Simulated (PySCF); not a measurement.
# MP2/def2-SVP run of Si2H5O2F (SMILES O[Si](O)(F)[SiH3])

Aim: the vertical singlet–triplet gap of Si2H5O2F at MP2/def2-SVP, from 2 runs. The job is set up through a Python script.

The calculation is run with PySCF 2.14.0.

10 further runs of the same task are left out: 7 that didn't finish, 3 set aside as unsound or not needed.

### 1 The system as given

The species is Si2H5O2F (10 atoms), meant as a singlet with charge 0. SMILES: `O[Si](O)(F)[SiH3]`. Geometry: relaxed at PBE0-D4/def2-TZVP. This is one conformer, not always the lowest.

Bond lengths: O1–Si2 1.637 Å, Si2–O3 1.625 Å, Si2–F4 1.602 Å, Si2–Si5 2.332 Å, O1–H6 0.959 Å, O3–H7 0.960 Å, Si5–H8 1.488 Å, Si5–H9 1.486 Å, Si5–H10 1.486 Å. Some angles: O1–Si2–O3 107.7°, O1–Si2–F4 106.8°, O1–Si2–Si5 114.9°, O3–Si2–F4 111.0°, O3–Si2–Si5 108.3°, F4–Si2–Si5 108.1°, Si2–O1–H6 118.1°, Si2–O3–H7 118.4°, Si2–Si5–H8 109.1°, Si2–Si5–H9 110.6°.

### 2 A single-point energy at MP2/def2-SVP

Contents of calc.py:

```python
from pyscf import gto, mp

mol = gto.M(
    atom='''
O      0.007200     1.469200    -1.262100
Si     0.056800    -0.069600    -0.706500
O      1.526000    -0.672200    -1.050100
F     -1.089700    -0.879200    -1.479100
Si    -0.309800    -0.300100     1.585400
H     -0.850400     1.855900    -1.445800
H      1.935700    -0.429900    -1.883400
H     -1.652700     0.246100     1.921000
H     -0.259100    -1.731200     1.981900
H      0.719200     0.459800     2.341400
''',
    max_memory=40,
    spin=0,
    verbose=3,
    basis='def2-svp',
)

myscf = mol.RHF()
myscf.direct_scf_tol = 1e-10
myscf.conv_tol = 1e-08
myscf.max_cycle = 60
myscf.kernel()

pt = mp.MP2(myscf, frozen=13).run()
e_tot = pt.e_tot
print('E = %.10f Eh' % e_tot)
```

On the command line:

```bash
OMP_NUM_THREADS=1 python calc.py
```

Standard output:

```text
converged SCF energy = -829.71426087747

E(RMP2) = -830.462886789505  E_corr = -0.748625912034989
E(SCS-RMP2) = -830.450074619265  E_corr = -0.735813741795567
E = -830.4628867895 Eh
```

Run time: 16 s. Hardware: 1 thread of Intel Xeon Platinum 8259CL at 2.50GHz (Skylake/Cascade Lake), shared host; peak memory 0.23 GiB.

### 3 The triplet, same level

Contents of run.py:

```python
from pyscf import gto, mp

mol = gto.M(
    atom='''
O    0.007200   1.469200  -1.262100
Si   0.056800  -0.069600  -0.706500
O    1.526000  -0.672200  -1.050100
F   -1.089700  -0.879200  -1.479100
Si  -0.309800  -0.300100   1.585400
H   -0.850400   1.855900  -1.445800
H    1.935700  -0.429900  -1.883400
H   -1.652700   0.246100   1.921000
H   -0.259100  -1.731200   1.981900
H    0.719200   0.459800   2.341400
''',
    spin=2,
    max_memory=40,
    basis='def2-svp',
    verbose=4,
)

myscf = mol.UHF()
myscf.direct_scf_tol = 1e-08
myscf.conv_tol = 1e-08
myscf.max_cycle = 60
myscf.kernel()

pt = mp.MP2(myscf, frozen=13).run()
energy = pt.e_tot
print('E(%s) = %.9f' % ('MP2', energy))
```

On the command line:

```bash
OMP_NUM_THREADS=1 python run.py
```

Standard output:

```text
PySCF version 2.14.0

[... 45 lines left out ...]
WARN: HOMO 0.0694215082213267 >= LUMO -0.326012606696494
[... 5 lines left out ...]
WARN: HOMO -0.0896085482675328 >= LUMO -0.212738721813641
[... 5 lines left out ...]
WARN: HOMO -0.0872750056053837 >= LUMO -0.146743081512962
[... 75 lines left out ...]
converged SCF energy = -829.457955026987  <S^2> = 2.0104386  2S+1 = 3.006951
[... 1 line left out ...]
******** <class 'pyscf.mp.ump2.UMP2'> ********
nocc = (np.int64(17), np.int64(15)), nmo = (90, 90)
frozen orbitals 13
E(UMP2) = -830.200312250979  E_corr = -0.742357223992036
E(SCS-UMP2) = -830.183801219243  E_corr = -0.725846192256401
E_corr(same-spin) = -0.190364396000818
E_corr(oppo-spin) = -0.551992827991218
E(MP2) = -830.200312251
```

Wall time 43 s (1 thread of Intel Xeon Platinum 8259CL at 2.50GHz (Skylake/Cascade Lake), shared host); peak memory 0.25 GiB.

### 4 Summary of results

At MP2/def2-SVP, 13 core orbitals frozen:

| quantity | value |
| --- | --- |
| singlet: total energy | -830.46289 Eh |
| singlet: dipole moment (Hartree–Fock density) | 1.59 D |
| singlet: HOMO energy (Hartree–Fock orbitals) | -11.49 eV |
| singlet: LUMO energy (Hartree–Fock orbitals) | 3.83 eV |
| singlet: HOMO–LUMO gap (Hartree–Fock orbitals) | 15.32 eV |
| singlet: correlation energy (13 core orbitals frozen) | -748.6 mEh |
| triplet: total energy | -830.20031 Eh |
| triplet: dipole moment (Hartree–Fock density) | 1.77 D |
| triplet: HOMO energy (Hartree–Fock orbitals) (highest over α and β) | -4.08 eV |
| triplet: LUMO energy (Hartree–Fock orbitals) (lowest over α and β) | -2.24 eV |
| triplet: correlation energy (13 core orbitals frozen) | -742.4 mEh |
| triplet: ⟨S²⟩ of the reference determinant | 2.010 |
| vertical energy of the triplet above the singlet | 7.145 eV |

What this shows: At this shape the triplet lies 7.15 eV (689 kJ/mol) above the singlet. Mulliken charges (triplet) of the mean-field density run from -0.51 on O3 to +1.10 on Si2.
